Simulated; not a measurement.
# SiC5: what a guessed cell relaxes into, part 2 of 3

Where does this trial cell of SiC5 go when cell and atoms are let free?

DFT PBE, scalar-relativistic, plane waves, PAW. The steps go on from the part before.

### 4 A loose first relaxation

Input file input.yaml:

```yaml
crystal:
  lattice:
    - [4.95855705, 0.0, 0.0]
    - [-2.47927852, 4.29423637, 0.0]
    - [0.0, 0.0, 4.04060759]
  atoms:
    - { symbol: Si, position: [0.0, 0.0, 0.0] }
    - { symbol: C, position: [0.33333333, 0.66666667, 0.0] }
    - { symbol: C, position: [0.66666667, 0.33333333, 0.0] }
    - { symbol: C, position: [0.5, 0.0, 0.5] }
    - { symbol: C, position: [0.5, 0.5, 0.5] }
    - { symbol: C, position: [0.0, 0.5, 0.5] }
basis:
  ecutwfc: 420
kpoints:
  mp_grid: { grid: [6, 6, 4] }
hamiltonian:
  xc: pbe
scf:
  occupations: { method: gaussian, width: 0.1 }
  lower_state_search: "off"
output:
  forces: true
  stress: true
  eigenvalues: true
relax:
  adjacent_minimum: "off"
  f_tol: 0.04
  max_steps: 70
  cell: { stress_tol: 0.4 }
```

Run with:

```
> dft run input.yaml --threads 1 --pin off --max-ram 2560MiB --backend cpu --events-out ev --progress --plain --runs-dir out
```

Log:

```text
Warning: RAYON_NUM_THREADS=1 ignored (pool sized by the plan → 1); use --threads N
Engine: dft, x86_64-unknown-linux-gnu
Pseudopotentials: kind: paw
Pseudopotential: Si, paw, valence charge 4, recommended cutoff 420 eV (normal), Si.paw
Pseudopotential: C, paw, valence charge 4, recommended cutoff 420 eV (normal), C.paw
Functional definition: PBE
  parameter kappa = 0.804
  parameter beta = 0.06672455060314922
  exchange = pbe_x(kappa = kappa, mu = beta*pi^2/3)
  correlation = pbe_c(beta = beta)
Crystal: 6 atoms, lattice volume = 86.038 Å³
Basis set: ecut = 420 eV, 1675 PW (Γ), exchange–correlation on 72×72×60 points (8 copies of the dense FFT grid, shifted against one another)
Bands: 18, of which v1, the nominal top of the filled ones, is band 12 counted from 1 (11 counted from 0)
Symmetry: 24 space group operations
Space group: P6/mmm (ITA 191), of the structure as read, at distance tolerance 4.4e-5 Å
k-points: 21 of 144
Non-local potential: Si, projectors of the file, l = 0: 2, l = 1: 2, l = 2: 2
Non-local potential: C, projectors of the file, l = 0: 2, l = 1: 2, l = 2: 1
PAW form: soft (Blöchl's): semilocal exchange-correlation on the pseudo side does not see the compensation charge
PAW one-centre angular grid: Si, 110 points (default); XC on 64 Gauss nodes
PAW one-centre angular grid: C, 110 points (default); XC on 64 Gauss nodes
Initial density: superposition of atomic densities (neutral atoms: chi_scale 0, normalization atom), corrected by the library's trained network
Initial wavefunctions: pseudopotential atomic-orbital guess
Functional: x = pbe(κ = 0.804, μ = 0.2195149727645171), c = pbe(β = 0.06672455060314922)
SCF iter   1: F=—  HF=-1863.807759 eV  |F-HF|=—  |Δ(HF+E_count)|=         —  Δρ=3.78e-3  dr2=1.40e-2  ethr=1.77e-3  ⟨swp⟩=5.5  Hψ=1659  notcnv=0
preconditioner: auto → Kerker (q_TF=auto, 2.205 Å⁻¹)  [metal: Δε(μ)=0.021 eV  Ē_g=6.716 eV  σ=0.100 eV  W_gap=0.12  n_scr=20 (ndim 8)  ℏωp=19.6 eV  f_vac=0.000  D(μ)=4.61/eV (n_scr^D=46)]
SCF iter   2: F=—  HF=-1863.802869 eV  |F-HF|=—  |Δ(HF+E_count)|=   4.89e-3  Δρ=1.91e-3  dr2=3.32e-3  ethr=5.85e-5  ⟨swp⟩=1.5  Hψ=626  notcnv=0
SCF iter   3: F=—  HF=-1863.802827 eV  |F-HF|=—  |Δ(HF+E_count)|=   4.16e-5  Δρ=2.69e-4  dr2=5.89e-5  ethr=1.39e-5  ⟨swp⟩=2.5  Hψ=560  notcnv=0
SCF iter   4: F=—  HF=-1863.802831 eV  |F-HF|=—  |Δ(HF+E_count)|=   3.64e-6  Δρ=6.90e-5  dr2=3.47e-6  ethr=2.45e-7  ⟨swp⟩=1.9  Hψ=507  notcnv=0
SCF iter   5: F=—  HF=-1863.802832 eV  |F-HF|=—  |Δ(HF+E_count)|=   1.39e-6  Δρ=1.27e-5  dr2=1.20e-7  ethr=1.45e-8  ⟨swp⟩=2.7  Hψ=594  notcnv=0
SCF iter   6: F=-1863.802832 eV  HF=-1863.802832 eV  |F-HF|=1.72e-10  |Δ(HF+E_count)|=   7.50e-8  Δρ=2.16e-6  dr2=5.67e-9  ethr=4.17e-10  ⟨swp⟩=6.4  Hψ=1471  notcnv=0
SCF 1 converged in 6 iterations: F = -1863.802832 eV  dr2 = 5.67e-9
relax step   1: F+E_penalty+E_count = -1863.80283222 eV  Δ(F+E_penalty+E_count) = +0.000e0 eV  max|allowed force component| = 2.776e-17 eV/Å  Δτ_max = 0.0000 Å  P = -24.615 GPa  Ω = 86.038 Å³  (6 SCF iters, dr2 threshold 1.00e-7 eV, accepted)
[... from here on, the SCF cycles and remarks between the steps are left out ...]
relax step   2: F+E_penalty+E_count = -1865.59694240 eV  Δ(F+E_penalty+E_count) = -1.794e0 eV  max|allowed force component| = 5.551e-17 eV/Å  Δτ_max = 0.0000 Å  P = -23.659 GPa  Ω = 74.314 Å³  energy of the carried Pulay correction = +1.686e-2 eV  (6 SCF iters, dr2 threshold 6.00e-7 eV, accepted)
relax step   3: F+E_penalty+E_count = -1867.10613263 eV  Δ(F+E_penalty+E_count) = -1.509e0 eV  max|allowed force component| = 1.850e-17 eV/Å  Δτ_max = 0.0000 Å  P = -20.155 GPa  Ω = 63.625 Å³  energy of the carried Pulay correction = +3.460e-2 eV  (6 SCF iters, dr2 threshold 6.00e-7 eV, accepted)
relax step   4: F+E_penalty+E_count = -1868.06013870 eV  Δ(F+E_penalty+E_count) = -9.540e-1 eV  max|allowed force component| = 1.103e-16 eV/Å  Δτ_max = 0.0000 Å  P = -12.467 GPa  Ω = 55.344 Å³  energy of the carried Pulay correction = +5.043e-2 eV  (6 SCF iters, dr2 threshold 6.00e-7 eV, accepted)
relax step   5: F+E_penalty+E_count = -1868.62124504 eV  Δ(F+E_penalty+E_count) = -5.611e-1 eV  max|allowed force component| = 3.331e-16 eV/Å  Δτ_max = 0.0000 Å  P = -2.963 GPa  Ω = 49.793 Å³  energy of the carried Pulay correction = +6.254e-2 eV  (6 SCF iters, dr2 threshold 6.00e-7 eV, accepted)
relax step   6: F+E_penalty+E_count = -1869.40459243 eV  Δ(F+E_penalty+E_count) = -7.833e-1 eV  max|allowed force component| = 4.071e-16 eV/Å  Δτ_max = 0.0000 Å  P = +7.489 GPa  Ω = 46.111 Å³  energy of the carried Pulay correction = +7.171e-2 eV  (6 SCF iters, dr2 threshold 6.00e-7 eV, accepted)
relax step   7: F+E_penalty+E_count = -1870.18857133 eV  Δ(F+E_penalty+E_count) = -7.840e-1 eV  max|allowed force component| = 8.882e-16 eV/Å  Δτ_max = 0.0000 Å  P = +14.382 GPa  Ω = 44.549 Å³  energy of the carried Pulay correction = +7.622e-2 eV  (6 SCF iters, dr2 threshold 6.00e-7 eV, accepted)
relax step   8: F+E_penalty+E_count = -1870.68067241 eV  Δ(F+E_penalty+E_count) = -4.921e-1 eV  max|allowed force component| = 8.882e-16 eV/Å  Δτ_max = 0.0000 Å  P = +11.557 GPa  Ω = 45.478 Å³  energy of the carried Pulay correction = +7.483e-2 eV  (6 SCF iters, dr2 threshold 6.00e-7 eV, accepted)
relax step   9: F+E_penalty+E_count = -1870.97140469 eV  Δ(F+E_penalty+E_count) = -2.907e-1 eV  max|allowed force component| = 9.499e-16 eV/Å  Δτ_max = 0.0000 Å  P = +1.450 GPa  Ω = 48.189 Å³  energy of the carried Pulay correction = +6.938e-2 eV  (6 SCF iters, dr2 threshold 6.00e-7 eV, accepted)
relax step  10: F+E_penalty+E_count = -1871.39454098 eV  Δ(F+E_penalty+E_count) = -4.231e-1 eV  max|allowed force component| = 1.480e-15 eV/Å  Δτ_max = 0.0000 Å  P = +2.069 GPa  Ω = 48.350 Å³  energy of the carried Pulay correction = +6.988e-2 eV  (6 SCF iters, dr2 threshold 6.00e-7 eV, accepted)
relax step  11: F+E_penalty+E_count = -1871.88049038 eV  Δ(F+E_penalty+E_count) = -4.859e-1 eV  max|allowed force component| = 1.320e-15 eV/Å  Δτ_max = 0.0000 Å  P = +7.117 GPa  Ω = 48.019 Å³  energy of the carried Pulay correction = +7.150e-2 eV  (6 SCF iters, dr2 threshold 6.00e-7 eV, accepted)
relax step  12: F+E_penalty+E_count = -1872.38215996 eV  Δ(F+E_penalty+E_count) = -5.017e-1 eV  max|allowed force component| = 1.838e-15 eV/Å  Δτ_max = 0.0000 Å  P = +9.533 GPa  Ω = 48.379 Å³  energy of the carried Pulay correction = +7.158e-2 eV  (6 SCF iters, dr2 threshold 6.00e-7 eV, accepted)
relax step  13: F+E_penalty+E_count = -1872.70677098 eV  Δ(F+E_penalty+E_count) = -3.246e-1 eV  max|allowed force component| = 1.160e-15 eV/Å  Δτ_max = 0.0000 Å  P = +17.139 GPa  Ω = 48.430 Å³  energy of the carried Pulay correction = +7.241e-2 eV  (6 SCF iters, dr2 threshold 6.00e-7 eV, accepted)
relax step  14: F+E_penalty+E_count = -1873.00611823 eV  Δ(F+E_penalty+E_count) = -2.993e-1 eV  max|allowed force component| = 1.394e-15 eV/Å  Δτ_max = 0.0000 Å  P = +3.901 GPa  Ω = 51.797 Å³  energy of the carried Pulay correction = +6.598e-2 eV  (6 SCF iters, dr2 threshold 6.00e-7 eV, accepted)
relax step  15: F+E_penalty+E_count = -1873.11862464 eV  Δ(F+E_penalty+E_count) = -1.125e-1 eV  max|allowed force component| = 1.320e-15 eV/Å  Δτ_max = 0.0000 Å  P = +2.251 GPa  Ω = 53.370 Å³  energy of the carried Pulay correction = +6.362e-2 eV  (5 SCF iters, dr2 threshold 6.00e-7 eV, accepted)
relax step  16: F+E_penalty+E_count = -1873.12432687 eV  Δ(F+E_penalty+E_count) = -5.702e-3 eV  max|allowed force component| = 1.628e-15 eV/Å  Δτ_max = 0.0000 Å  P = -0.168 GPa  Ω = 54.198 Å³  energy of the carried Pulay correction = +6.218e-2 eV  (5 SCF iters, dr2 threshold 6.00e-7 eV, accepted)
relax step  17: F+E_penalty+E_count = -1873.57637333 eV  Δ(F+E_penalty+E_count) = -4.520e-1 eV  max|allowed force component| = 1.776e-15 eV/Å  Δτ_max = 0.0000 Å  P = +4.762 GPa  Ω = 54.198 Å³  stress off target by 1.48e1 GPa  SCF on the basis re-selected at this cell (its energy is not comparable with the rows above)  (6 SCF iters)
relax step  18: F+E_penalty+E_count = -1873.72017731 eV  Δ(F+E_penalty+E_count) = -1.438e-1 eV  max|allowed force component| = 4.441e-16 eV/Å  Δτ_max = 0.0000 Å  P = +2.946 GPa  Ω = 56.187 Å³  energy of the carried Pulay correction = -6.599e-3 eV  (6 SCF iters, dr2 threshold 6.00e-7 eV, accepted)
relax step  19: F+E_penalty+E_count = -1873.82223632 eV  Δ(F+E_penalty+E_count) = -1.021e-1 eV  max|allowed force component| = 1.049e-15 eV/Å  Δτ_max = 0.0000 Å  P = +2.717 GPa  Ω = 57.868 Å³  energy of the carried Pulay correction = -1.223e-2 eV  (6 SCF iters, dr2 threshold 6.00e-7 eV, accepted)
relax step  20: F+E_penalty+E_count = -1873.87682591 eV  Δ(F+E_penalty+E_count) = -5.459e-2 eV  max|allowed force component| = 1.616e-15 eV/Å  Δτ_max = 0.0000 Å  P = +1.084 GPa  Ω = 59.928 Å³  energy of the carried Pulay correction = -1.869e-2 eV  (5 SCF iters, dr2 threshold 6.00e-7 eV, accepted)
relax step  21: F+E_penalty+E_count = -1873.90477278 eV  Δ(F+E_penalty+E_count) = -2.795e-2 eV  max|allowed force component| = 1.900e-15 eV/Å  Δτ_max = 0.0000 Å  P = +0.315 GPa  Ω = 61.836 Å³  energy of the carried Pulay correction = -2.465e-2 eV  (6 SCF iters, dr2 threshold 6.00e-7 eV, accepted)
relax step  22: F+E_penalty+E_count = -1873.90495268 eV  Δ(F+E_penalty+E_count) = -1.799e-4 eV  max|allowed force component| = 9.499e-16 eV/Å  Δτ_max = 0.0000 Å  P = +0.004 GPa  Ω = 62.505 Å³  energy of the carried Pulay correction = -2.670e-2 eV  (5 SCF iters, dr2 threshold 6.00e-7 eV, accepted)
relax step  23: F+E_penalty+E_count = -1873.98959886 eV  Δ(F+E_penalty+E_count) = -8.465e-2 eV  max|allowed force component| = 1.110e-15 eV/Å  Δτ_max = 0.0000 Å  P = +1.270 GPa  Ω = 62.505 Å³  stress off target by 2.85e0 GPa  SCF on the basis re-selected at this cell (its energy is not comparable with the rows above)  (6 SCF iters)
relax step  24: F+E_penalty+E_count = -1874.01005887 eV  Δ(F+E_penalty+E_count) = -2.046e-2 eV  max|allowed force component| = 8.635e-16 eV/Å  Δτ_max = 0.0000 Å  P = +0.329 GPa  Ω = 64.329 Å³  energy of the carried Pulay correction = -4.839e-3 eV  (6 SCF iters, dr2 threshold 6.00e-7 eV, accepted)
relax step  25: F+E_penalty+E_count = -1874.02112477 eV  Δ(F+E_penalty+E_count) = -1.107e-2 eV  max|allowed force component| = 1.258e-15 eV/Å  Δτ_max = 0.0000 Å  P = -0.046 GPa  Ω = 66.146 Å³  energy of the carried Pulay correction = -1.083e-2 eV  (6 SCF iters, dr2 threshold 6.00e-7 eV, accepted)
relax step  26: F+E_penalty+E_count = -1874.02702435 eV  Δ(F+E_penalty+E_count) = -5.900e-3 eV  max|allowed force component| = 8.758e-16 eV/Å  Δτ_max = 0.0000 Å  P = +0.205 GPa  Ω = 67.928 Å³  energy of the carried Pulay correction = -1.802e-2 eV  (6 SCF iters, dr2 threshold 6.00e-7 eV, accepted)
relax step  27: F+E_penalty+E_count = -1874.02548456 eV  Δ(F+E_penalty+E_count) = +1.540e-3 eV  max|allowed force component| = 1.246e-15 eV/Å  Δτ_max = 0.0000 Å  P = +0.201 GPa  Ω = 69.718 Å³  energy of the carried Pulay correction = -2.677e-2 eV  (6 SCF iters, dr2 threshold 6.00e-7 eV, accepted)
relax step  28: F+E_penalty+E_count = -1874.01795550 eV  Δ(F+E_penalty+E_count) = +7.529e-3 eV  max|allowed force component| = 1.234e-15 eV/Å  Δτ_max = 0.0000 Å  P = -0.168 GPa  Ω = 71.531 Å³  energy of the carried Pulay correction = -3.618e-2 eV  (5 SCF iters, dr2 threshold 5.76e-7 eV, accepted)
relax step  29: F+E_penalty+E_count = -1874.02174637 eV  Δ(F+E_penalty+E_count) = -3.791e-3 eV  max|allowed force component| = 1.443e-15 eV/Å  Δτ_max = 0.0000 Å  P = -0.004 GPa  Ω = 70.865 Å³  energy of the carried Pulay correction = -3.277e-2 eV  (7 SCF iters, accepted)
relax step  30: F+E_penalty+E_count = -1874.08871325 eV  Δ(F+E_penalty+E_count) = -6.697e-2 eV  max|allowed force component| = 1.221e-15 eV/Å  Δτ_max = 0.0000 Å  P = +0.449 GPa  Ω = 70.865 Å³  stress off target by 1.83e0 GPa  SCF on the basis re-selected at this cell (its energy is not comparable with the rows above)  (6 SCF iters)
relax step  31: F+E_penalty+E_count = -1874.10422025 eV  Δ(F+E_penalty+E_count) = -1.551e-2 eV  max|allowed force component| = 2.270e-15 eV/Å  Δτ_max = 0.0000 Å  P = +0.500 GPa  Ω = 72.698 Å³  energy of the carried Pulay correction = -4.856e-3 eV  (5 SCF iters, dr2 threshold 6.00e-7 eV, accepted)
relax step  32: F+E_penalty+E_count = -1874.11164594 eV  Δ(F+E_penalty+E_count) = -7.426e-3 eV  max|allowed force component| = 1.308e-15 eV/Å  Δτ_max = 0.0000 Å  P = +0.526 GPa  Ω = 74.533 Å³  energy of the carried Pulay correction = -1.061e-2 eV  (6 SCF iters, dr2 threshold 6.00e-7 eV, accepted)
relax step  33: F+E_penalty+E_count = -1874.11056259 eV  Δ(F+E_penalty+E_count) = +1.083e-3 eV  max|allowed force component| = 1.036e-15 eV/Å  Δτ_max = 0.0000 Å  P = +0.227 GPa  Ω = 76.485 Å³  energy of the carried Pulay correction = -1.784e-2 eV  (6 SCF iters, dr2 threshold 6.00e-7 eV, accepted)
relax step  34: F+E_penalty+E_count = -1874.10795098 eV  Δ(F+E_penalty+E_count) = +2.612e-3 eV  max|allowed force component| = 1.776e-15 eV/Å  Δτ_max = 0.0000 Å  P = +0.041 GPa  Ω = 77.241 Å³  energy of the carried Pulay correction = -2.099e-2 eV  (6 SCF iters, accepted)
relax step  35: F+E_penalty+E_count = -1874.13898915 eV  Δ(F+E_penalty+E_count) = -3.104e-2 eV  max|allowed force component| = 1.320e-15 eV/Å  Δτ_max = 0.0000 Å  P = +0.168 GPa  Ω = 77.241 Å³  stress off target by 6.29e-1 GPa  SCF on the basis re-selected at this cell (its energy is not comparable with the rows above)  (6 SCF iters)
relax step  36: F+E_penalty+E_count = -1874.13979106 eV  Δ(F+E_penalty+E_count) = -8.019e-4 eV  max|allowed force component| = 2.961e-16 eV/Å  Δτ_max = 0.0000 Å  P = -0.085 GPa  Ω = 79.257 Å³  energy of the carried Pulay correction = -4.685e-3 eV  (6 SCF iters, dr2 threshold 6.00e-7 eV, accepted)
relax step  37: F+E_penalty+E_count = -1874.13692475 eV  Δ(F+E_penalty+E_count) = +2.866e-3 eV  max|allowed force component| = 1.295e-15 eV/Å  Δτ_max = 0.0000 Å  P = -0.104 GPa  Ω = 80.901 Å³  energy of the carried Pulay correction = -9.204e-3 eV  (8 SCF iters, accepted)
relax step  38: F+E_penalty+E_count = -1874.14835455 eV  Δ(F+E_penalty+E_count) = -1.143e-2 eV  max|allowed force component| = 1.480e-15 eV/Å  Δτ_max = 0.0000 Å  P = -0.063 GPa  Ω = 80.901 Å³  stress off target by 2.46e-1 GPa  SCF on the basis re-selected at this cell (its energy is not comparable with the rows above)  (6 SCF iters)
basis re-selected at this cell: Δ(F+E_penalty+E_count) = -1.143e-2 eV, ΔP = +0.041 GPa vs the last step (what re-selecting the basis moved, of the pressure what is left beyond the Pulay correction that the steps carried, after the strain that the cell walked since its last selection, with what the two solves' SCF thresholds leave and, on support functions, any second-order correction that the steps lacked; it is no measure of the basis error at this ecutwfc). The dense FFT grid was sized anew with the basis: this SCF ran on 24×24×60 points, the steps before it on 24×24×54, so part of this shift can come from that change (see relax.cell in the input reference). This SCF's stress stands 2.46e-1 GPa from its target on what of the cell is left free (relax.cell.stress_tol is 4.00e-1 GPa) and its largest allowed force component is 1.48e-15 eV/Å (relax.f_tol is 4.00e-2 eV/Å): within both
SCF converged after 6 iterations
Free energy (F): -1874.148355 eV
Harris-Foulkes:  -1874.148355 eV  (|F-HF|=7.41e-11)
Internal energy: -1874.136622 eV  (E = F + TS)
E sigma→0 (E₀):  -1874.142488 eV
Entropy (-TS):   -0.011732 eV (-1.955 meV/atom)
Fermi energy:    4.320855 eV
--- Per-component energies (eV) ---
  E_band       = -72.419163
  E_kinetic    = 463.438119
  E_local      = -1008.643015  (includes V_loc(G=0)·N_el)
  E_nonlocal   = 163.107638
  E_hartree    = 337.829466
  E_xc         = -290.175965
  E_vxc        = -337.288310  (∫ρ·V_xc dr)
  E_paw        = -1003.326450  (= ΣΔE_a)
  E_vpaw       = -28.692370  (= ΣTr[D̂ρ^β])
  E_aug_tail   = 0.000026  (compensation charges beyond the density's cutoff)
  E_ewald      = -536.366443
  E_smearing   = -0.011732  (= −TS)
  E_closure    = -0.000000  (closes the sum)
  Σ components = -1874.148355   (vs F -1874.148355, Δ=0.00e0)
--- Forces (eV/Å), atoms counted from 1 ---
  atom   1  Si    -0.00000000     0.00000000     0.00000000
  atom   2  C      0.00000000     0.00000000    -0.00000000
  atom   3  C     -0.00000000    -0.00000000     0.00000000
  atom   4  C      0.00000000     0.00000000     0.00000000
  atom   5  C     -0.00000000    -0.00000000     0.00000000
  atom   6  C      0.00000000     0.00000000     0.00000000
  max |Σ_I F_I| component: 7.40e-17 eV/Å
--- Stress (GPa, compression-positive) ---
       -0.216594      -0.000000       0.000000
       -0.000000      -0.216594      -0.000000
        0.000000      -0.000000       0.245615
  P = ⅓ Tr σ = -0.0625 GPa (-0.625 kbar)
--- Band table (eV; the first three rows and the last of 21) ---
  k-point 0: bands = ["-13.4901", "-13.0800", "-5.9213", "-2.1439", "-1.4008", "-1.0377", "-1.0377", "0.0080", "0.0080", "1.5193", "1.9025", "1.9025", "2.3678", "2.3678", "6.1624", "7.8907", "8.6304", "8.6304"]
  k-point 1: bands = ["-13.4892", "-13.0812", "-5.9212", "-2.0483", "-1.5222", "-1.0376", "-1.0376", "0.0081", "0.0081", "1.5193", "1.9023", "1.9023", "2.3678", "2.3678", "6.3367", "7.8908", "8.6310", "8.6310"]
  k-point 2: bands = ["-13.4883", "-13.0823", "-5.9212", "-1.8374", "-1.7584", "-1.0377", "-1.0377", "0.0082", "0.0082", "1.5193", "1.9025", "1.9025", "2.3677", "2.3677", "6.5343", "7.8904", "8.6307", "8.6307"]
  k-point 20: bands = ["-10.3291", "-10.3291", "-8.7946", "-8.7946", "-6.8358", "-5.2582", "2.1899", "2.1899", "2.6669", "2.6669", "3.3014", "3.3014", "5.1060", "5.2613", "5.2613", "6.6969", "7.7269", "10.5924"]
--- Relaxed structure (33 steps of the walk, 33 accepted, 5 SCFs on fresh bases) ---
  F+E_penalty+E_count = -1874.14835455 eV   max|allowed force component| = 1.480e-15 eV/Å   (the final SCF, on the basis selected at the relaxed cell)
  cell:  # Å, volume = 80.9012 Å³
    - [3.3337651139827353, -1.940836972915669e-9, -2.5958588087728664e-33]
    - [-1.6668825553105535, 2.887125279929793, -1.8244034786621464e-33]
    - [-1.175167908923159e-32, -1.6452350724924206e-33, 8.405316564461385]
  atoms:
    - { symbol: Si, position: [-3.694414294572614e-33, -2.3724322595004255e-33, 4.4466646936666084e-33] }
    - { symbol: C, position: [0.33333333333333326, 0.6666666666666667, 3.507594501321506e-33] }
    - { symbol: C, position: [0.6666666666666667, 0.3333333333333334, 4.727007835738046e-33] }
    - { symbol: C, position: [0.5, -5.1698787999638065e-26, 0.5] }
    - { symbol: C, position: [0.5, 0.5000000000000001, 0.5] }
    - { symbol: C, position: [1.904986639720598e-33, 0.5000000000000001, 0.5] }
```

Wall time 96 s (1 thread of Intel Xeon at 2.70GHz, shared host); peak memory 0.38 GiB.

Relaxation path:

| step | E - E(step 1) (eV/cell) | largest force component (eV/Å) | pressure (GPa) | volume (Å³) |
| --- | --- | --- | --- | --- |
| 1 | 0.0000 | 0.0000 | -24.62 | 86.04 |
| 2 | -1.7941 | 0.0000 | -23.66 | 74.31 |
| 3 | -3.3033 | 0.0000 | -20.15 | 63.62 |
| 4 | -4.2573 | 0.0000 | -12.47 | 55.34 |
| 5 | -4.8184 | 0.0000 | -2.96 | 49.79 |
| 6 | -5.6018 | 0.0000 | 7.49 | 46.11 |
| 7 | -6.3857 | 0.0000 | 14.38 | 44.55 |
| 8 | -6.8778 | 0.0000 | 11.56 | 45.48 |
| 9 | -7.1686 | 0.0000 | 1.45 | 48.19 |
| 10 | -7.5917 | 0.0000 | 2.07 | 48.35 |
| 11 | -8.0777 | 0.0000 | 7.12 | 48.02 |
| 12 | -8.5793 | 0.0000 | 9.53 | 48.38 |
| 13 | -8.9039 | 0.0000 | 17.14 | 48.43 |
| 14 | -9.2033 | 0.0000 | 3.90 | 51.80 |
| 15 | -9.3158 | 0.0000 | 2.25 | 53.37 |
| 16 | -9.3215 | 0.0000 | -0.17 | 54.20 |
| 17 | -9.7735 | 0.0000 | 4.76 | 54.20 |
| 18 | -9.9173 | 0.0000 | 2.95 | 56.19 |
| 19 | -10.0194 | 0.0000 | 2.72 | 57.87 |
| 20 | -10.0740 | 0.0000 | 1.08 | 59.93 |
| 21 | -10.1019 | 0.0000 | 0.31 | 61.84 |
| 22 | -10.1021 | 0.0000 | 0.00 | 62.51 |
| 23 | -10.1868 | 0.0000 | 1.27 | 62.51 |
| 24 | -10.2072 | 0.0000 | 0.33 | 64.33 |
| 25 | -10.2183 | 0.0000 | -0.05 | 66.15 |
| 26 | -10.2242 | 0.0000 | 0.21 | 67.93 |
| 27 | -10.2227 | 0.0000 | 0.20 | 69.72 |
| 28 | -10.2151 | 0.0000 | -0.17 | 71.53 |
| 29 | -10.2189 | 0.0000 | 0.00 | 70.87 |
| 30 | -10.2859 | 0.0000 | 0.45 | 70.87 |
| 31 | -10.3014 | 0.0000 | 0.50 | 72.70 |
| 32 | -10.3088 | 0.0000 | 0.53 | 74.53 |
| 33 | -10.3077 | 0.0000 | 0.23 | 76.49 |
| 34 | -10.3051 | 0.0000 | 0.04 | 77.24 |
| 35 | -10.3362 | 0.0000 | 0.17 | 77.24 |
| 36 | -10.3370 | 0.0000 | -0.09 | 79.26 |
| 37 | -10.3341 | 0.0000 | -0.10 | 80.90 |
| 38 | -10.3455 | 0.0000 | -0.06 | 80.90 |

Step 1 is the start. Steps 17, 23, 30, 35, 38 each repeat the geometry before them on a plane-wave basis chosen anew, so the energy can jump there without any move. The walk judges its steps with a correction for the finite basis (Pulay term) that this column leaves out, so accepted steps can climb here and lower ones be refused.

|  | before | after | change |
| --- | --- | --- | --- |
| a (Å) | 4.959 | 3.334 | -32.8 % |
| b (Å) | 4.959 | 3.334 | -32.8 % |
| c (Å) | 4.041 | 8.405 | +108.0 % |
| volume (Å³/atom) | 14.34 | 13.48 | -6.0 % |
| shortest distance (Å) | 2.476 | 1.667 | -32.7 % |
| space group (0.01 Å) | P6/mmm | P6/mmm | same |

Forces and stress were held to the start's 24 operations: a distortion of lower symmetry was not tested.

(Part 2 of 3 ends here.)
